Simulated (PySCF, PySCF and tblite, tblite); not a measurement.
# C₇H₁₄Si: a path driven as ring inversion, and NMR exchange

Aim: the barrier and rate of ring inversion in C₇H₁₄Si (`C1=C\CC[SiH2]CCC/1`), and what it does to NMR lines.

Programs: PySCF 2.14.0 with density-fitted response routines of our own, and tblite 0.8.0. All values are computed, except where a source is named. Atoms count from 0 throughout.

### Step 1. The molecule as given

22 atoms, charge 0, multiplicity 1; geometry from: force field or distance geometry start.

Bonds of the start (Å): C0–C1 1.36, C0–C7 1.49, C0–H8 1.09, C1–C2 1.49, C1–H9 1.10, C2–C3 1.52, C2–H10 1.10, C2–H11 1.11, C3–H12 1.12, C3–H13 1.09, C3–Si4 1.88, C5–C6 1.54, C5–H16 1.10, C5–H17 1.10, C6–C7 1.53, C6–H18 1.09, C6–H19 1.11, C7–H20 1.09, C7–H21 1.10, Si4–C5 1.87, Si4–H14 1.48, Si4–H15 1.48.

### Step 2. GFN2-xTB relaxation, start minimum

The job: settings as JSON, then the geometry in Å.

```
{"job": {"xc": "GFN2-xTB", "basis": "xTB", "kind": "relax"}, "charge": 0, "multiplicity": 1}
C      0.654700     1.615100     0.595000
C     -0.696400     1.626400     0.710500
C     -1.665900     1.000400    -0.234300
C     -1.971900    -0.459600     0.061500
Si    -0.657700    -1.725100    -0.406700
C      0.967100    -1.398700     0.450200
C      1.959900    -0.405700    -0.191700
C      1.425600     0.991900    -0.521000
H      1.245000     2.086100     1.378700
H     -1.127900     2.097600     1.603700
H     -1.358500     1.133300    -1.279300
H     -2.613900     1.569600    -0.146900
H     -2.197300    -0.585100     1.147900
H     -2.881800    -0.748300    -0.468900
H     -1.146400    -3.066800    -0.035900
H     -0.457800    -1.707600    -1.873800
H      0.762000    -1.084100     1.486300
H      1.488400    -2.367300     0.539800
H      2.362500    -0.844300    -1.104100
H      2.819400    -0.298600     0.498700
H      2.259500     1.649700    -0.770500
H      0.820900     0.940500    -1.440200
```

The run is started by

```bash
OMP_NUM_THREADS=1 python ens_run.py task.json out
```

One launch serves the whole session.

Output:

```text
step      E/eV     max force
  0    -648.18300    1.783
  1    -648.24723    1.451
  2    -648.26970    0.266
  3    -648.27727    0.231
  4    -648.29461    0.266
  5    -648.29912    0.176
  6    -648.30333    0.106
  7    -648.30584    0.120
  8    -648.30911    0.160
  9    -648.31208    0.141
 10    -648.31482    0.101
 11    -648.31722    0.095
 12    -648.31998    0.142
 13    -648.32330    0.160
 14    -648.32668    0.113
 15    -648.32933    0.104
 16    -648.33124    0.107
 17    -648.33280    0.092
 18    -648.33412    0.073
 19    -648.33512    0.069
 20    -648.33583    0.058
 21    -648.33644    0.064
 22    -648.33707    0.052
 23    -648.33765    0.048
 24    -648.33807    0.037
 25    -648.33833    0.037
 26    -648.33854    0.036
 27    -648.33881    0.037
 28    -648.33917    0.049
 29    -648.33952    0.041
 30    -648.33977    0.031
 31    -648.33994    0.026
 32    -648.34011    0.033
 33    -648.34032    0.041
 34    -648.34056    0.035
 35    -648.34080    0.036
 36    -648.34105    0.032
 37    -648.34130    0.039
 38    -648.34154    0.033
 39    -648.34171    0.030
 40    -648.34183    0.024
 41    -648.34193    0.029
 42    -648.34203    0.030
 43    -648.34210    0.019
 44    -648.34215    0.016
 45    -648.34220    0.018
 46    -648.34225    0.019
 47    -648.34229    0.014
 48    -648.34233    0.011
 49    -648.34236    0.013
 50    -648.34239    0.014
 51    -648.34241    0.011
 52    -648.34242    0.009
 53    -648.34244    0.008
 54    -648.34245    0.009
 55    -648.34246    0.009
 56    -648.34247    0.006
 57    -648.34247    0.005
 58    -648.34248    0.005
 59    -648.34248    0.006
 60    -648.34249    0.005
 61    -648.34249    0.004
 62    -648.34249    0.004
 63    -648.34250    0.003
 64    -648.34250    0.003
 65    -648.34250    0.003
```

It took 0.57 s on 1 thread of Arm Neoverse V1, shared host.

Relaxing gained 0.159 eV and moved the atoms by 0.11 Å on average (rms).

### Step 3. Relaxed scan, ring torsion 3 driven

The job: settings as JSON, then the geometry in Å.

```
{"job": {"xc": "GFN2-xTB", "basis": "xTB", "coordinate": [["t", [2, 3, 4, 5], 1.0]], "kind": "drive"}, "charge": 0, "multiplicity": 1}
C      0.638156     1.540366     0.581896
C     -0.676600     1.580185     0.736834
C     -1.699823     1.044312    -0.218696
C     -1.997165    -0.439761     0.038753
Si    -0.612610    -1.660676    -0.442380
C      1.012780    -1.363060     0.509052
C      2.001011    -0.413544    -0.166781
C      1.365678     0.923498    -0.568286
H      1.274307     1.946560     1.359000
H     -1.081739     2.017564     1.641022
H     -1.370049     1.173188    -1.251278
H     -2.623628     1.616951    -0.096330
H     -2.244494    -0.565204     1.095128
H     -2.895635    -0.712687    -0.518608
H     -1.099732    -3.009383    -0.112016
H     -0.379383    -1.601489    -1.893666
H      0.780226    -0.979050     1.504067
H      1.514342    -2.320731     0.659709
H      2.406345    -0.889357    -1.062776
H      2.837151    -0.223745     0.512930
H      2.155738     1.600356    -0.906197
H      0.684711     0.755093    -1.402226
```

Output:

```text
point  coordinate     E/eV
  0     47.700     -648.31882
  1     34.400     -648.26465
  2     20.900     -648.19747
  3      7.300     -648.13351
  4     -6.400     -648.08581
  5    -20.200     -648.06329
  6    -34.000     -648.06874
  7    -47.600     -648.13462
  8    -60.700     -648.16625
```

Wall time 3 s (1 thread of Arm Neoverse V1, shared host).

The highest point is number 5, 5.9 kcal/mol above the first.

### Step 4. Relaxed scan, ring torsion 7 driven

The job: settings as JSON, then the geometry in Å.

```
{"job": {"xc": "GFN2-xTB", "basis": "xTB", "coordinate": [["t", [6, 7, 0, 1], 1.0]], "kind": "drive"}, "charge": 0, "multiplicity": 1}
C      0.701174     1.622042     0.312810
C     -0.535956     1.631815     0.788614
C     -1.781366     0.870277     0.439795
C     -1.744793    -0.176919    -0.672148
Si    -0.683456    -1.718978    -0.295011
C      0.927759    -1.318259     0.634255
C      1.935967    -0.500242    -0.167068
C      1.315888     0.772867    -0.756510
H      1.408755     2.293260     0.787648
H     -0.733697     2.331829     1.595963
H     -2.542834     1.620275     0.188400
H     -2.127067     0.386976     1.361411
H     -2.772208    -0.517678    -0.824917
H     -1.455690     0.298736    -1.608763
H     -1.469830    -2.620163     0.562328
H     -0.380916    -2.399362    -1.563574
H      0.686242    -0.779198     1.552060
H      1.402715    -2.251624     0.941945
H      2.329798    -1.107183    -0.985603
H      2.777250    -0.225820     0.476600
H      2.103542     1.348392    -1.250733
H      0.587500     0.492607    -1.512624
```

Output:

```text
point  coordinate     E/eV
  0    -78.500     -648.17781
  1    -65.900     -648.10976
  2    -53.200     -647.99195
  3    -39.700     -647.86479
  4    -25.100     -648.03123
  5    -12.400     -648.10736
  6      0.600     -648.12574
  7     13.600     -648.13775
  8     26.700     -648.14324
  9     39.800     -648.15508
 10     52.800     -648.16246
 11     65.500     -648.14767
 12     78.200     -648.10147
 13     91.200     -648.02707
 14    105.200     -648.09561
```

Run time: 7.2 s. Hardware: 1 thread of Arm Neoverse V1, shared host.

The highest point is number 3, 7.2 kcal/mol above the first.

### Step 5. Relaxed scan, ring torsion 2 driven

The job: settings as JSON, then the geometry in Å.

```
{"job": {"xc": "GFN2-xTB", "basis": "xTB", "coordinate": [["t", [1, 2, 3, 4], 1.0]], "kind": "drive"}, "charge": 0, "multiplicity": 1}
C      1.107956     1.404118    -0.113308
C     -0.082048     1.813067    -0.530072
C     -1.486034     1.371206    -0.236341
C     -1.730172     0.202345     0.716769
Si    -1.127794    -1.495269     0.082930
C      0.529014    -1.408608    -0.848497
C      1.723285    -1.017368     0.016556
C      1.473625     0.276469     0.801736
H      1.969246     1.922258    -0.521376
H     -0.085540     2.648999    -1.224417
H     -1.953440     1.137551    -1.200325
H     -2.014414     2.253037     0.149319
H     -1.318737     0.441614     1.696853
H     -2.810830     0.130564     0.865353
H     -1.017415    -2.409028     1.230201
H     -2.132308    -2.016884    -0.857623
H      0.732253    -2.378988    -1.305008
H      0.440481    -0.695284    -1.669900
H      2.606038    -0.889155    -0.617161
H      1.939252    -1.819540     0.726082
H      0.699457     0.095422     1.542473
H      2.389540     0.542584     1.336655
```

Output:

```text
point  coordinate     E/eV
  0    -53.500     -648.18287
  1    -39.600     -648.16204
  2    -25.800     -648.12415
  3    -11.900     -648.08360
  4      2.100     -648.06116
  5     16.300     -648.06952
  6     30.700     -648.13835
  7     44.500     -648.22757
  8     58.100     -648.30957
  9     71.300     -648.34145
```

Wall time 3.6 s (1 thread of Arm Neoverse V1, shared host).

The highest point is number 4, 2.8 kcal/mol above the first.

### Step 6. Nudged elastic band, leg 2

The job: settings as JSON, then the geometry in Å.

```
{"job": {"xc": "GFN2-xTB", "basis": "xTB", "kind": "neb"}, "charge": 0, "multiplicity": 1}
C      0.701174     1.622042     0.312810
C     -0.535956     1.631815     0.788614
C     -1.781366     0.870277     0.439795
C     -1.744793    -0.176919    -0.672148
Si    -0.683456    -1.718978    -0.295011
C      0.927759    -1.318259     0.634255
C      1.935967    -0.500242    -0.167068
C      1.315888     0.772867    -0.756510
H      1.408755     2.293260     0.787648
H     -0.733697     2.331829     1.595963
H     -2.542834     1.620275     0.188400
H     -2.127067     0.386976     1.361411
H     -2.772208    -0.517678    -0.824917
H     -1.455690     0.298736    -1.608763
H     -1.469830    -2.620163     0.562328
H     -0.380916    -2.399362    -1.563574
H      0.686242    -0.779198     1.552060
H      1.402715    -2.251624     0.941945
H      2.329798    -1.107183    -0.985603
H      2.777250    -0.225820     0.476600
H      2.103542     1.348392    -1.250733
H      0.587500     0.492607    -1.512624
```

Output:

```text
image   E - E0 / eV
  0       0.0000
  1       0.0795
  2       0.2700
  3       0.2666
  4       0.0966
  5       0.0638
  6       0.0431
```

Run time: 3.6 s. Hardware: 1 thread of Arm Neoverse V1, shared host; peak memory 0.2 GiB.

The highest point is number 2, 6.2 kcal/mol above the first.

### Step 7. Saddle search, leg 2

The job: settings as JSON, then the geometry in Å.

```
{"job": {"xc": "GFN2-xTB", "basis": "xTB", "kind": "saddle"}, "charge": 0, "multiplicity": 1}
C      0.649345     1.798239    -0.149217
C     -0.550323     1.849235     0.415242
C     -1.513314     0.761393     0.784686
C     -1.878534    -0.148197    -0.397975
Si    -0.724470    -1.647050    -0.635117
C      0.731381    -1.515453     0.584998
C      1.837893    -0.509219     0.249727
C      1.483431     0.663097    -0.675110
H      1.115384     2.761643    -0.325205
H     -0.923564     2.842658     0.636430
H     -2.422432     1.236649     1.162005
H     -1.110005     0.170328     1.609396
H     -2.893206    -0.518859    -0.244946
H     -1.915647     0.465175    -1.298354
H     -1.467221    -2.872897    -0.300811
H     -0.280448    -1.754229    -2.031141
H      0.322335    -1.286886     1.570123
H      1.189371    -2.500631     0.687365
H      2.640631    -1.054455    -0.254576
H      2.257630    -0.106923     1.175202
H      2.438033     1.100424    -0.983540
H      1.013729     0.265957    -1.579184
```

Output:

```text
step      E/eV     max force
  0    -647.93653   0.0672
  1    -647.94179   0.0731
  2    -647.94166   0.1816
  3    -647.94306   0.0420
  4    -647.94377   0.0619
  5    -647.94384   0.0779
  6    -647.94379   0.0537
  7    -647.94365   0.0949
  8    -647.94479   0.1116
  9    -647.94725   0.1244
 10    -647.95183   0.0884
 11    -647.95324   0.0573
 12    -647.95392   0.0363
 13    -647.95406   0.0166
 14    -647.95408   0.0071
 15    -647.95409   0.0061
 16    -647.95409   0.0000
lowest wavenumbers (cm-1): -124.4 83.8 163.1 210.5 233.6 258.1
```

Run time: 8.6 s. Hardware: 1 thread of Arm Neoverse V1, shared host; peak memory 0.2 GiB.

Point group C1; 1 imaginary mode, 124i cm⁻¹, carried by C6, C5, H18, H19. It was not shown to link both ends.

### Step 8. Saddle search, leg 2

The job: settings as JSON, then the geometry in Å.

```
{"job": {"xc": "GFN2-xTB", "basis": "xTB", "kind": "saddle"}, "charge": 0, "multiplicity": 1}
C      0.591857     1.780765    -0.217028
C     -0.524740     1.823630     0.500557
C     -1.525725     0.750685     0.819126
C     -1.846756    -0.126329    -0.403414
Si    -0.729270    -1.657555    -0.614354
C      0.724365    -1.503920     0.598560
C      1.830177    -0.521217     0.214562
C      1.494676     0.673429    -0.690778
H      1.038256     2.752551    -0.412451
H     -0.878961     2.817599     0.752757
H     -2.444424     1.248358     1.142030
H     -1.203051     0.131895     1.658145
H     -2.881231    -0.464258    -0.325098
H     -1.811664     0.504075    -1.292853
H     -1.473949    -2.875899    -0.251520
H     -0.289812    -1.793319    -2.011520
H      0.326574    -1.233045     1.577221
H      1.181650    -2.485226     0.737240
H      2.601427    -1.079257    -0.327809
H      2.304886    -0.141413     1.126305
H      2.448293     1.133238    -0.961796
H      1.067420     0.265214    -1.617882
```

Output:

```text
step      E/eV     max force
  0    -647.86479   0.8738
  1    -647.93403   0.3212
  2    -647.94302   0.2164
  3    -647.93887   0.1699
  4    -647.93511   0.3389
  5    -647.94111   0.0801
  6    -647.94234   0.0434
  7    -647.94321   0.0948
  8    -647.94287   0.0248
  9    -647.94361   0.0338
 10    -647.94472   0.0373
 11    -647.94625   0.0266
 12    -647.94930   0.0318
 13    -647.95166   0.0320
 14    -647.95330   0.0488
 15    -647.95390   0.0535
 16    -647.95409   0.0010
lowest wavenumbers (cm-1): -123.9 83.8 163.1 210.5 233.7 258.1
```

It took 8.8 s on 1 thread of Arm Neoverse V1, shared host; peak memory 0.2 GiB.

Point group C1; 1 imaginary mode, 124i cm⁻¹, carried by C6, C5, H18, H19. It was not shown to link both ends.

### Step 9. Nudged elastic band, leg 3

The job: settings as JSON, then the geometry in Å.

```
{"job": {"xc": "GFN2-xTB", "basis": "xTB", "kind": "neb"}, "charge": 0, "multiplicity": 1}
C      0.746114     1.374042    -0.804084
C     -0.521133     1.615266    -0.496491
C     -1.217572     1.182309     0.751592
C     -1.935515    -0.156177     0.511978
Si    -1.034641    -1.330805    -0.694956
C      0.812005    -1.617598    -0.300678
C      1.452656    -0.633559     0.676733
C      1.796870     0.726622     0.053792
H      1.104897     1.713754    -1.767831
H     -1.148609     2.112258    -1.225394
H     -1.945793     1.940963     1.051922
H     -0.498285     1.081905     1.563563
H     -2.115511    -0.646054     1.469999
H     -2.920290     0.041694     0.085202
H     -1.724438    -2.629590    -0.594215
H     -1.192177    -0.848309    -2.073057
H      0.911741    -2.619342     0.121811
H      1.388299    -1.623598    -1.226767
H      2.390464    -1.058674     1.050226
H      0.800419    -0.512044     1.541072
H      2.063430     1.414454     0.864457
H      2.691085     0.596491    -0.560583
```

Output:

```text
image   E - E0 / eV
  0       0.0000
  1       0.0557
  2       0.1479
  3       0.1141
  4       0.0207
  5      -0.0117
  6      -0.0431
```

It took 2.3 s on 1 thread of Arm Neoverse V1, shared host; peak memory 0.2 GiB.

The highest point is number 2, 3.4 kcal/mol above the first.

### Step 10. Saddle search, leg 3

The job: settings as JSON, then the geometry in Å.

```
{"job": {"xc": "GFN2-xTB", "basis": "xTB", "kind": "saddle"}, "charge": 0, "multiplicity": 1}
C      0.811982     1.232242    -0.742905
C     -0.467013     1.574332    -0.646789
C     -1.299712     1.385526     0.580321
C     -1.917691    -0.024460     0.597997
Si    -1.065985    -1.316775    -0.523599
C      0.827808    -1.595949    -0.496178
C      1.688715    -0.831328     0.507447
C      1.649309     0.712432     0.384066
H      1.318001     1.346385    -1.692311
H     -0.983031     1.963890    -1.513953
H     -2.089987     2.138902     0.616681
H     -0.684898     1.517167     1.472071
H     -1.976918    -0.381733     1.626440
H     -2.948396     0.033000     0.243078
H     -1.698435    -2.597113    -0.153600
H     -1.428858    -1.016624    -1.917433
H      0.996005    -2.659528    -0.311656
H      1.210756    -1.405834    -1.499722
H      2.722999    -1.163473     0.378910
H      1.389316    -1.118848     1.517056
H      1.277922     1.125085     1.323220
H      2.668108     1.082703     0.250859
```

Output:

```text
step      E/eV     max force
  0    -648.01551   0.0365
  1    -648.02175   0.0837
  2    -648.01878   0.0338
  3    -648.02201   0.0381
  4    -648.02512   0.0559
  5    -648.02802   0.0685
  6    -648.03142   0.0505
  7    -648.03640   0.0854
  8    -648.03998   0.0890
  9    -648.04305   0.0870
 10    -648.04602   0.1703
 11    -648.04498   0.0154
 12    -648.04629   0.0424
 13    -648.04548   0.0102
 14    -648.04629   0.0140
 15    -648.04690   0.0124
 16    -648.04730   0.0103
 17    -648.04731   0.0024
lowest wavenumbers (cm-1): -115.3 106.5 143.4 210.9 234.2 250.3
```

Run time: 8.6 s. Hardware: 1 thread of Arm Neoverse V1, shared host; peak memory 0.2 GiB.

Point group C1; 1 imaginary mode, 115i cm⁻¹, carried by C7, C2, C3. Steps downhill from it reached both ends.

### Step 11. Nudged elastic band, leg 4

The job: settings as JSON, then the geometry in Å.

```
{"job": {"xc": "GFN2-xTB", "basis": "xTB", "kind": "neb"}, "charge": 0, "multiplicity": 1}
C      1.107956     1.404118    -0.113308
C     -0.082048     1.813067    -0.530072
C     -1.486034     1.371206    -0.236341
C     -1.730172     0.202345     0.716769
Si    -1.127794    -1.495269     0.082930
C      0.529014    -1.408608    -0.848497
C      1.723285    -1.017368     0.016556
C      1.473625     0.276469     0.801736
H      1.969246     1.922258    -0.521376
H     -0.085540     2.648999    -1.224417
H     -1.953440     1.137551    -1.200325
H     -2.014414     2.253037     0.149319
H     -1.318737     0.441614     1.696853
H     -2.810830     0.130564     0.865353
H     -1.017415    -2.409028     1.230201
H     -2.132308    -2.016884    -0.857623
H      0.732253    -2.378988    -1.305008
H      0.440481    -0.695284    -1.669900
H      2.606038    -0.889155    -0.617161
H      1.939252    -1.819540     0.726082
H      0.699457     0.095422     1.542473
H      2.389540     0.542584     1.336655
```

Output:

```text
image   E - E0 / eV
  0       0.0000
  1       0.0395
  2       0.0797
  3       0.1453
  4       0.0679
  5      -0.0691
  6      -0.1360
```

Run time: 1.9 s. Hardware: 1 thread of Arm Neoverse V1, shared host; peak memory 0.2 GiB.

The highest point is number 3, 3.4 kcal/mol above the first.

### Step 12. Saddle search, leg 4

The job: settings as JSON, then the geometry in Å.

```
{"job": {"xc": "GFN2-xTB", "basis": "xTB", "kind": "saddle"}, "charge": 0, "multiplicity": 1}
C      1.005944     1.272786    -0.516853
C     -0.239599     1.672370    -0.725693
C     -1.352120     1.550239     0.276187
C     -1.901356     0.127567     0.546276
Si    -1.071185    -1.455381    -0.155240
C      0.742895    -1.506075    -0.733214
C      1.786439    -0.951615     0.231523
C      1.458967     0.483621     0.667215
H      1.760345     1.441382    -1.275162
H     -0.484518     2.184596    -1.646975
H     -2.179039     2.182180    -0.052498
H     -0.995391     1.967489     1.222849
H     -1.976561    -0.002224     1.627465
H     -2.929792     0.086518     0.184073
H     -1.218631    -2.466882     0.908346
H     -1.859319    -1.890294    -1.320467
H      0.983791    -2.551771    -0.941017
H      0.828966    -0.981975    -1.686940
H      2.764263    -0.965664    -0.258456
H      1.849857    -1.590525     1.114445
H      0.676214     0.456919     1.423624
H      2.349830     0.936740     1.110511
```

Output:

```text
step      E/eV     max force
  0    -648.06120   0.0516
  1    -648.06287   0.0353
  2    -648.06301   0.0035
lowest wavenumbers (cm-1): -134.9 79.6 158.5 216.4 222.7 271.1
```

It took 4.1 s on 1 thread of Arm Neoverse V1, shared host; peak memory 0.2 GiB.

Point group C1; 1 imaginary mode, 135i cm⁻¹, carried by C3, H12, H13. Steps downhill from it reached both ends.

(Continued in part 2 of 4.)
